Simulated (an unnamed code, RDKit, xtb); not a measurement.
# C6H9B: ranking a sample of isomers

Which of a sample of isomers of C6H9B is the most stable in the gas at 298.15 K, and what are its properties? The sample is small against all isomers, and the most stable one of this formula need not be in it.

Plan: many cheap relaxations first (GFN2-xTB), then density-functional screening, relaxation at PBE-D3(BJ)/def2-SVP, vibrations (at GFN2-xTB) and a final energy. The numbers are computed, not measured.

1 further run of the same task is left out (set aside as unsound or not needed).

## Step 1: Possible bonding patterns

Isomers were taken from a list of plausible structures; this is a sample, not all of them. That gives 14 candidates.

| label | SMILES | spin |
| --- | --- | --- |
| c062 | B[C@H]1[C@@H]2C=C[C@H]1C2 | singlet |
| c105 | B[C@@H]1CC(=C)C1=C | singlet |
| c163 | BCC1=CC=CC1 | singlet |
| c320 | B[C@@H]1[C@H]2C[C@@H]3[C@H]2[C@H]13 | singlet |
| c422 | B[C@]1(C)[C@@]23C[C@@]12C3 | singlet |
| c441 | C=C1C=C(C)BC1 | singlet |
| c576 | BC(=C)C(=C)C=C | singlet |
| c600 | C#C/C=C\B(C)C | singlet |
| c689 | B[C@@]12CC=C[C@@H]1C2 | singlet |
| c710 | C=CBC(=C)C=C | singlet |
| c746 | B[C@H](C#C)C(=C)C | singlet |
| c762 | C=CC1=CCBC1 | singlet |
| c857 | C=C=CBCC=C | singlet |
| c978 | BC/C=C/C#CC | singlet |

Candidates are built by distance geometry, with a force field where one applies, in up to four conformers (letters a to d).

Q: Predict the outcome of this search (final energies at CCSD(T)/def2-SVP + MP2/def2-TZVPP - MP2/def2-SVP).

| quantity | value |
| --- | --- |
| lowest structure found | C=C1C=C(C)BC1, singlet |
| next finalist | C=CC1=CCBC1, singlet, 7.1 kcal/mol higher in G |
| share at equilibrium, among the finalists | 100.0 % |

The search ends on `C=C1C=C(C)BC1`. Among the finalists first place is clear (7.1 kcal/mol); structures outside the list aren't covered. PBE-D3(BJ)/def2-SVP, HF/def2-SVP and MP2/def2-SVP already put its bonding pattern lowest among the structures in one piece. Lowest found is not proven lowest: the search is finite, and each finalist counts with one conformer. Only 14 drawn patterns were tried, so whole families of isomers are missing, and the result ranks this sample alone.
